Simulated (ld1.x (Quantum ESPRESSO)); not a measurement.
# Sm: generating and testing a TM potential

Do these settings give a usable potential? It is generated, then checked for transferability, scattering, ghosts and hardness.

The numbers are computed with ld1.x (Quantum ESPRESSO) 7.5 (PBE, scalar-relativistic, spin-unpolarised reference atom).

## 1. The atom and the settings

Typed settings, in words:

- element: samarium (Sm, Z = 62)
- type: norm-conserving Troullier–Martins (Kleinman–Bylander form)
- frozen core: [Xe]
- valence charge: 8
- reference configuration: 4f6 5d0 6s2 6p0
- partial waves: 6s (bound): rc 3.55 bohr; 6p (bound, empty): rc 4.20 bohr; 5d (bound, empty): rc 2.35 bohr; 4f (bound): rc 0.70 bohr
- local potential: the f channel
- core correction: Bessel-smoothed model core, default radius (core density twice the valence density)

## 2. Generation

Input file Sm.in:

```
 &input
   title='Sm', zed=62., rel=1, dft='PBE', iswitch=3,
   config='[Xe] 4f6 5d0 6s2 6p0',
   nld=4, rlderiv=4.55, eminld=-2.0, emaxld=5.0, deld=0.02
 /
 &inputp
   pseudotype=2, tm=.true., lloc=3,
   nlcc=.true., new_core_ps=.true.,
   file_pseudopw='Sm.UPF', file_wfcaegen='ae.wfc', file_wfcncgen='nc.wfc', file_beta='beta', file_chi='chi'
 /
4
6S  1  0   2.00   0.00  3.55  3.55  0.0
6P  2  1   0.00   0.00  4.20  4.20  0.0
5D  3  2   0.00   0.00  2.35  2.35  0.0
4F  4  3   6.00   0.00  0.70  0.70  0.0
 &test
   configts(1)='4f6 5d0 6s2 6p0'
 /
```

Command:

```
$ ld1.x < Sm.in > Sm.out
```

Output in Sm.out (without the banner and most projector matrices):

```text
     Program LD1 v.7.5
     --------------------------- All-electron run ----------------------------

     Sm
     scalar relativistic calculation

     atomic number is 62.00
     dft =PBE   lsd =0 sic =0 latt =0  beta=0.20 tr2=1.0E-14
     Exchange-correlation= PBE
                           (   1   4   3   4   0   0   0)
     mesh =1259 r(mesh) =  99.27220 a.u. xmin = -7.00 dx = 0.01250
     1 Ry =  13.60569312 eV, c = 137.03599908

     n l     nl                  e(Ry)          e(Ha)          e(eV)
     1 0     1S 1( 2.00)     -3430.9348     -1715.4674    -46680.2466
     2 0     2S 1( 2.00)      -560.6449      -280.3224     -7627.9623
     2 1     2P 1( 6.00)      -500.0836      -250.0418     -6803.9843
     3 0     3S 1( 2.00)      -122.8350       -61.4175     -1671.2552
     3 1     3P 1( 6.00)      -103.9062       -51.9531     -1413.7157
     4 0     4S 1( 2.00)       -24.4078       -12.2039      -332.0844
     4 1     4P 1( 6.00)       -18.1886        -9.0943      -247.4685
     3 2     3D 1(10.00)       -78.2939       -39.1469     -1065.2424
     5 0     5S 1( 2.00)        -3.1802        -1.5901       -43.2685
     5 1     5P 1( 6.00)        -1.7074        -0.8537       -23.2302
     4 2     4D 1(10.00)        -9.4665        -4.7333      -128.7985
     4 3     4F 1( 6.00)        -0.1815        -0.0908        -2.4700
     5 2     5D 1( 0.00)        -0.1236        -0.0618        -1.6818
     6 0     6S 1( 2.00)        -0.2633        -0.1316        -3.5822
     6 1     6P 1( 0.00)        -0.0888        -0.0444        -1.2080

     final scf error:  7.6E-15 reached in  28 iterations

     Etot =  -20854.432852 Ry,  -10427.216426 Ha, -283739.013644 eV

     Ekin =   22293.799342 Ry,   11146.899671 Ha,  303322.592399 eV
     Encl =  -50769.955657 Ry,  -25384.977828 Ha, -690760.436536 eV
     Eh   =    8092.225354 Ry,    4046.112677 Ha,  110100.334843 eV
     Exc  =    -470.501892 Ry,    -235.250946 Ha,   -6401.504350 eV

     normalization and overlap integrals

     s(1S/1S) =  1.000000  <r> =   0.0227  <r2> =    0.0007  r(max) =   0.0144
     s(2S/2S) =  1.000000  <r> =   0.0970  <r2> =    0.0111  r(max) =   0.0819
     s(2P/2P) =  1.000000  <r> =   0.0855  <r2> =    0.0089  r(max) =   0.0662
     s(3S/3S) =  1.000000  <r> =   0.2549  <r2> =    0.0742  r(max) =   0.2341
     s(3P/3P) =  1.000000  <r> =   0.2533  <r2> =    0.0743  r(max) =   0.2283
     s(4S/4S) =  1.000000  <r> =   0.5791  <r2> =    0.3785  r(max) =   0.5408
     s(4P/4P) =  1.000000  <r> =   0.6132  <r2> =    0.4276  r(max) =   0.5615
     s(3D/3D) =  1.000000  <r> =   0.2310  <r2> =    0.0627  r(max) =   0.1869
     s(5S/5S) =  1.000000  <r> =   1.4099  <r2> =    2.2375  r(max) =   1.2654
     s(5P/5P) =  1.000000  <r> =   1.6611  <r2> =    3.1415  r(max) =   1.4339
     s(4D/4D) =  1.000000  <r> =   0.6707  <r2> =    0.5221  r(max) =   0.5903
     s(4F/4F) =  1.000000  <r> =   1.0194  <r2> =    1.4728  r(max) =   0.6129
     s(5D/5D) =  1.000000  <r> =   3.3473  <r2> =   14.1568  r(max) =   2.1660
     s(6S/6S) =  1.000000  <r> =   4.3206  <r2> =   21.2266  r(max) =   3.6615
     s(6P/6P) =  1.000000  <r> =   6.0658  <r2> =   42.3694  r(max) =   4.9425

     ------------------------ End of All-electron run ------------------------

     --------------------- Generating NC pseudopotential ---------------------

      Generating local pot.: lloc=3, matching radius rcloc =   0.7000

      Computing core charge for nlcc:

       r > 2.58 : true rho core
      Core charge pseudized with two Bessel functions
      Integrated core pseudo-charge :   8.38

      Wfc   6S  rcut= 3.571  Using Troullier-Martins method

      Wfc   6P  rcut= 4.149  Using Troullier-Martins method

      Wfc   5D  rcut= 2.335  Using Troullier-Martins method

     ------------------- End of pseudopotential generation -------------------

     [... the all-electron block is printed once more ...]


     Computing logarithmic derivative in   4.55687
     Computing logarithmic derivative in   4.55687
     Computing the partial wave expansion
     R is outside the sphere for l=    0 j= 0.00
     R is outside the sphere for l=    1 j= 0.00
     R is outside the sphere for l=    2 j= 0.00
       no projector for channel:   3

     ---------------------- Testing the pseudopotential ----------------------

     Sm
     scalar relativistic calculation

     atomic number is 62.00   valence charge is  8.00
     dft =PBE   lsd =0 sic =0 latt =0  beta=0.20 tr2=1.0E-14
     mesh =1259 r(mesh) =  99.27220 xmin = -7.00 dx = 0.01250

     n l     nl             e AE (Ry)        e PS (Ry)    De AE-PS (Ry)
     4 3     4F   1( 6.00)       -0.18154       -0.18054       -0.00100
     3 2     5D   1( 0.00)       -0.12361       -0.12361       -0.00000
     1 0     6S   1( 2.00)       -0.26329       -0.26329        0.00000
     2 1     6P   1( 0.00)       -0.08879       -0.08879       -0.00000

     eps = 3.3E-15  iter = 14

     Etot =  -20854.432852 Ry,  -10427.216426 Ha, -283739.013644 eV
     Etotps =   -48.950664 Ry,     -24.475332 Ha,    -666.007709 eV

     Ekin =     186.282117 Ry,      93.141059 Ha,    2534.497319 eV
     Encl =    -256.932102 Ry,    -128.466051 Ha,   -3495.739334 eV
     Ehrt =      40.859877 Ry,      20.429938 Ha,     555.926943 eV
     Ecxc =     -19.676900 Ry,      -9.838450 Ha,    -267.717867 eV
     (Ecc =      -8.033834 Ry,      -4.016917 Ha,    -109.305874 eV)
     Epseu=       0.516345 Ry,       0.258172 Ha,       7.025230 eV

     ---------------------- End of pseudopotential test ----------------------
```

Wall time 2.6 s (1 thread of Intel Xeon 6975P-C, shared host). (Generation and the later configuration tests together.)

All-electron and pseudo partial waves u(r) = r·R(r), from the program's wave files:

```
r (bohr)    5d AE   5d PS
   0.210   0.0965  0.0034
   0.420  -0.1976  0.0259
   0.630  -0.1818  0.0792
   0.840   0.0033  0.1630
   1.050   0.1965  0.2653
   1.260   0.3474  0.3676
   1.470   0.4504  0.4532
   1.680   0.5134  0.5129
   1.890   0.5466  0.5463
   2.100   0.5590  0.5590
   2.310   0.5576  0.5576
   2.520   0.5474  0.5474
   2.730   0.5318  0.5318
   2.940   0.5132  0.5132
   3.150   0.4930  0.4930
   3.360   0.4723  0.4723
   3.570   0.4513  0.4513
   3.780   0.4304  0.4304
   3.990   0.4094  0.4094
   4.200   0.3886  0.3886
   4.410   0.3680  0.3680
   4.620   0.3477  0.3477
   4.830   0.3279  0.3279
   5.040   0.3085  0.3085
   5.250   0.2898  0.2898
   5.460   0.2718  0.2718
```

(Part 1 of 2 ends here.)
